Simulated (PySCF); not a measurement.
# C₅H₅NO: a tour of settings, part 2 of 2

PySCF 2.14.0. Atoms count from 0. Earlier steps stand in the parts before.

## (4) Shielding tensors: PBE0/pcSseg-0

What the job is given:

```
{"job": {"kind": "nmr", "xc": "PBE0", "basis": "pcSseg-0", "pop": false, "scf": {"guess": "1e", "max_cycle": 75}}, "charge": 0, "multiplicity": 1}
C      2.372326     0.092866     0.180617
N      1.329403     0.709765     0.514684
C      0.068305     0.209769     0.284652
C     -1.086681     1.011747     0.041700
C     -2.125835     0.144615    -0.052877
O     -1.715225    -1.122032     0.134444
C     -0.387019    -1.086080     0.323221
H      3.324293     0.534303     0.436904
H      2.390525    -0.855989    -0.362545
H     -1.106216     2.075905    -0.062344
H     -3.170812     0.297236    -0.236516
H      0.108135    -2.012791     0.536754
```

Method: GIAO PBE0/pcSseg-0 NMR shielding, non-relativistic, gas phase.

Standard output:

```text
final grid: 105104 points
cycle   1  E = -235.6228088761  dE =  3.390e+01  |g| = 7.441e+00  |ddm| = 9.607e+01
cycle   2  E = -253.4334316702  dE = -1.781e+01  |g| = 9.181e+00  |ddm| = 9.704e+01
cycle   3  E = -305.1804594724  dE = -5.175e+01  |g| = 6.032e+00  |ddm| = 2.021e+01
cycle   4  E = -303.2264717693  dE =  1.954e+00  |g| = 6.586e+00  |ddm| = 1.155e+01
cycle   5  E = -310.7927672462  dE = -7.566e+00  |g| = 5.064e+00  |ddm| = 8.120e+00
cycle   6  E = -311.7125340111  dE = -9.198e-01  |g| = 4.830e+00  |ddm| = 2.573e+00
cycle   7  E = -312.6595262281  dE = -9.470e-01  |g| = 4.714e+00  |ddm| = 1.560e+00
cycle   8  E = -313.3440823131  dE = -6.846e-01  |g| = 4.690e+00  |ddm| = 8.315e-01
cycle   9  E = -313.4052678962  dE = -6.119e-02  |g| = 4.752e+00  |ddm| = 4.187e-01
cycle  10  E = -236.1524793225  dE =  7.725e+01  |g| = 9.346e+00  |ddm| = 9.213e+01
cycle  11  E = -319.1660027687  dE = -8.301e+01  |g| = 2.704e+00  |ddm| = 9.223e+01
cycle  12  E = -318.3923886911  dE =  7.736e-01  |g| = 3.640e+00  |ddm| = 5.925e+00
cycle  13  E = -322.1491763579  dE = -3.757e+00  |g| = 8.568e-01  |ddm| = 3.633e+00
cycle  14  E = -322.2709816604  dE = -1.218e-01  |g| = 4.151e-01  |ddm| = 8.257e-01
cycle  15  E = -322.3136066191  dE = -4.262e-02  |g| = 2.043e-01  |ddm| = 4.636e-01
cycle  16  E = -322.3220317207  dE = -8.425e-03  |g| = 9.238e-02  |ddm| = 2.108e-01
cycle  17  E = -322.3243264394  dE = -2.295e-03  |g| = 4.604e-02  |ddm| = 1.110e-01
cycle  18  E = -322.3249277948  dE = -6.014e-04  |g| = 1.824e-02  |ddm| = 7.956e-02
cycle  19  E = -322.3249982989  dE = -7.050e-05  |g| = 4.100e-03  |ddm| = 1.915e-02
cycle  20  E = -322.3250019627  dE = -3.664e-06  |g| = 1.750e-03  |ddm| = 5.545e-03
cycle  21  E = -322.3250026646  dE = -7.019e-07  |g| = 3.711e-04  |ddm| = 2.221e-03
cycle  22  E = -322.3250027007  dE = -3.609e-08  |g| = 1.528e-04  |ddm| = 7.030e-04
cycle  23  E = -322.3250027058  dE = -5.155e-09  |g| = 5.572e-05  |ddm| = 1.830e-04
cycle  24  E = -322.3250027067  dE = -9.350e-10  |g| = 1.495e-05  |ddm| = 1.016e-04
converged SCF energy = -322.3250027067

GIAO shielding tensors (ppm)
atom      isotropic    diamagn.    paramagn.     s11        s22        s33       span
  0 C       34.751     252.525    -217.775    -54.164     21.901    136.515    190.679
  1 N     -138.082     331.588    -469.670   -553.723   -139.750    279.225    832.948
  2 C       42.805     259.313    -216.507    -24.652     29.617    123.451    148.104
  3 C       69.886     256.697    -186.811    -19.384     69.610    159.431    178.815
  4 C       37.375     260.008    -222.634    -40.414     41.881    110.657    151.071
  5 O       40.698     414.973    -374.275   -123.623    -38.336    284.053    407.675
  6 C       56.654     256.353    -199.699      3.682     47.217    119.065    115.383
  7 H       25.084      28.118      -3.034     23.679     25.137     26.436      2.757
  8 H       24.829      29.718      -4.888     22.355     25.540     26.593      4.238
  9 H       26.474      29.361      -2.886     25.104     26.439     27.880      2.776
 10 H       25.763      28.944      -3.181     23.755     25.841     27.692      3.936
 11 H       25.978      30.662      -4.685     23.484     26.460     27.989      4.505
```

Run time: 22 s. Hardware: 1 thread, shared host.

Despite a poor start guess, the SCF converged in 24 cycles.

This run: δ C0 161.1, C4 158.4, C2 153.0, C6 139.2, H8 8.46, H7 8.21 ppm.

## (5) TDDFT and polarisability: PBE0/Sadlej pVTZ

The job, as its differences from that of step 4:

```diff
@@ -1,2 +1,2 @@
-{"job": {"kind": "nmr", "xc": "PBE0", "basis": "pcSseg-0", "pop": false, "scf": {"guess": "1e", "max_cycle": 75}}, "charge": 0, "multiplicity": 1}
+{"job": {"kind": "uv", "xc": "PBE0", "basis": "Sadlej pVTZ", "nstates": 6, "ntriplets": 2, "tda": true, "scf": {"aux": "def2-universal-jkfit"}}, "charge": 0, "multiplicity": 1}
 C      2.372326     0.092866     0.180617
```

With the program's defaults for keys left out, this is: TDA PBE0/Sadlej pVTZ, vertical, gas phase, core orbitals frozen in the response.

Standard output:

```text
final grid: 105104 points
cycle   1  E = -323.1123675500  dE =  1.447e+00  |g| = 4.239e-01  |ddm| = 6.190e+01
cycle   2  E = -323.0788413532  dE =  3.353e-02  |g| = 5.985e-01  |ddm| = 5.799e+00
cycle   3  E = -323.1523483081  dE = -7.351e-02  |g| = 9.120e-02  |ddm| = 3.287e+00
cycle   4  E = -323.1537616719  dE = -1.413e-03  |g| = 4.363e-02  |ddm| = 8.495e-01
cycle   5  E = -323.1541661822  dE = -4.045e-04  |g| = 1.180e-02  |ddm| = 3.509e-01
cycle   6  E = -323.1541926848  dE = -2.650e-05  |g| = 4.606e-03  |ddm| = 7.707e-02
cycle   7  E = -323.1541966777  dE = -3.993e-06  |g| = 1.755e-03  |ddm| = 2.598e-02
cycle   8  E = -323.1541974449  dE = -7.672e-07  |g| = 2.322e-04  |ddm| = 1.353e-02
cycle   9  E = -323.1541974565  dE = -1.160e-08  |g| = 9.330e-05  |ddm| = 1.843e-03
cycle  10  E = -323.1541974585  dE = -2.069e-09  |g| = 2.234e-05  |ddm| = 7.867e-04
cycle  11  E = -323.1541974586  dE = -9.686e-11  |g| = 1.209e-05  |ddm| = 2.479e-04
converged SCF energy = -323.1541974586

Static polarisability (au): isotropic 70.667, principal 45.126 67.928 98.946

Singlet excitations
state   eV       nm        f      main configurations
  1   4.3340    286.1   0.06367   H->L 0.64, H-1->L 0.21, H-2->L 0.10
  2   4.9069    252.7   0.01107   H-1->L 0.68, H->L 0.25
  3   5.6266    220.4   0.00199   H->L+1 0.95
  4   5.9447    208.6   0.03639   H->L+2 0.38, H-2->L 0.34, H->L+3 0.11
  5   5.9951    206.8   0.02742   H->L+3 0.78, H-2->L 0.12
  6   6.1320    202.2   0.23387   H->L+2 0.40, H-2->L 0.28

Triplet excitations (Tamm-Dancoff, eV): 3.1404 3.9699
```

It took 70 s on 1 thread, shared host.

The orbitals next to the gap, with their largest atomic shares:

```
orbital      eV                       atoms
 HOMO−3  -10.14   N1 25 %, C0 19 %, C2 18 %
 HOMO−2   -8.17   N1 29 %, C0 16 %, C2 15 %
 HOMO−1   -7.40   N1 28 %, C3 22 %, C4 13 %
   HOMO   -6.50   C6 28 %, C4 17 %, C2 16 %
   LUMO   -1.15   C0 32 %, N1 27 %, C6 11 %
 LUMO+1    0.07  H8 23 %, H11 20 %, H7 19 %
 LUMO+2    0.26   C4 25 %, C3 19 %, O5 12 %
```

With each of the 6 states as a Gaussian band of 0.4 eV half-width at 1/e, the curve within the window shown has maxima at 285 nm (ε 2,600), 204 nm (ε 12,000) L/(mol cm). Beyond the last state computed it falls off for lack of states. The curve at chosen wavelengths:

nm, ε (L/mol/cm) and a bar:
```
      193       6068 ###############
      199      10466 ###########################
      204      11719 ##############################
      210       9547 ########################
      215       6350 ################
      221       3099 #######
      226       1493 ###
      232        635 #
      237        432 
      243        465 
      249        631 #
      254        836 #
      260       1175 ##
      265       1533 ###
      271       2000 #####
      276       2344 #####
      282       2598 ######
      288       2615 ######
      293       2451 ######
      299       2099 #####
      304       1738 ####
      310       1300 ###
      315        973 ##
      321        654 #
      326        452 
      332        278
```

Further results of this job:

```
           property  computed
  dipole moment (D)      1.12
polarisability (Å³)     10.47
 HOMO–LUMO gap (eV)      5.35
      −ε(HOMO) (eV)      6.50
```

## (6) Run by run: NMR shifts

Shifts (ppm) of some atoms, chosen among heavy atoms and hydrogens apart, with basis size and wall time:

```
          run     C4     C2     C6   H10   H11     N1     O5  functions  time
 LDA/pcSseg-0  157.2  155.0  136.1  7.32  7.06  420.2  316.5         73  18 s
PBE0/pcSseg-0  158.4  153.0  139.2  7.53  7.32  407.2  299.9         73  22 s
```

## (7) Summary of results

What follows sums up all 2 parts.

```
                                      quantity                                  value
largest coupling of the table (WP04/def2-TZVP)               ¹J(C,H) C4–H10, 220.6 Hz
         ¹³C shifts against TMS (LDA/pcSseg-0)  161.9, 157.2, 155.0, 136.1, 126.6 ppm
          ¹H shifts against TMS (LDA/pcSseg-0)       8.57, 8.07, 7.32, 7.06, 6.66 ppm
         ¹⁵N shifts against NH3 (LDA/pcSseg-0)                              420.2 ppm
         ¹⁷O shifts against H2O (LDA/pcSseg-0)                              316.5 ppm
             lowest singlet (PBE0/Sadlej pVTZ)            4.33 eV (286 nm), f = 0.064
      brightest single state of those computed            state 6, 6.13 eV, f = 0.234
                                lowest triplet                                3.14 eV
                      range of the shift of O5                     299.9 to 316.5 ppm
```

Single values in the summary come from the first run of each kind that ended normally (WP04/def2-TZVP; LDA/pcSseg-0; PBE0/Sadlej pVTZ), which need not be the best level. Of the pairs tabulated at WP04/def2-TZVP, C4–H10 couples most strongly (220.6 Hz; Fermi contact 219.6 Hz). Couplings across rotatable bonds belong to this one conformer; where others are populated, the observed values are averages. At LDA/pcSseg-0: Shielding is most anisotropic at N1 (span 839 ppm, paramagnetic term -475 ppm). NICS(1)zz of -23 ppm above the planar ring from C2 marks a diatropic (aromatic) ring current. The first singlet state (HOMO→LUMO 0.64, HOMO−1→LUMO 0.21) lies at 4.33 eV and is bright; of the 6 states computed, the strongest absorption comes from state 6 at 6.13 eV (the last computed, so partners may be missing). The lowest triplet lies 1.19 eV below the lowest singlet. In ppm, O5 moves most: its shift spreads over 16.6 ppm, from 299.9 (PBE0/pcSseg-0) to 316.5 (LDA/pcSseg-0). Part of that comes from the computed reference. Couplings from bases without tight functions are rough.
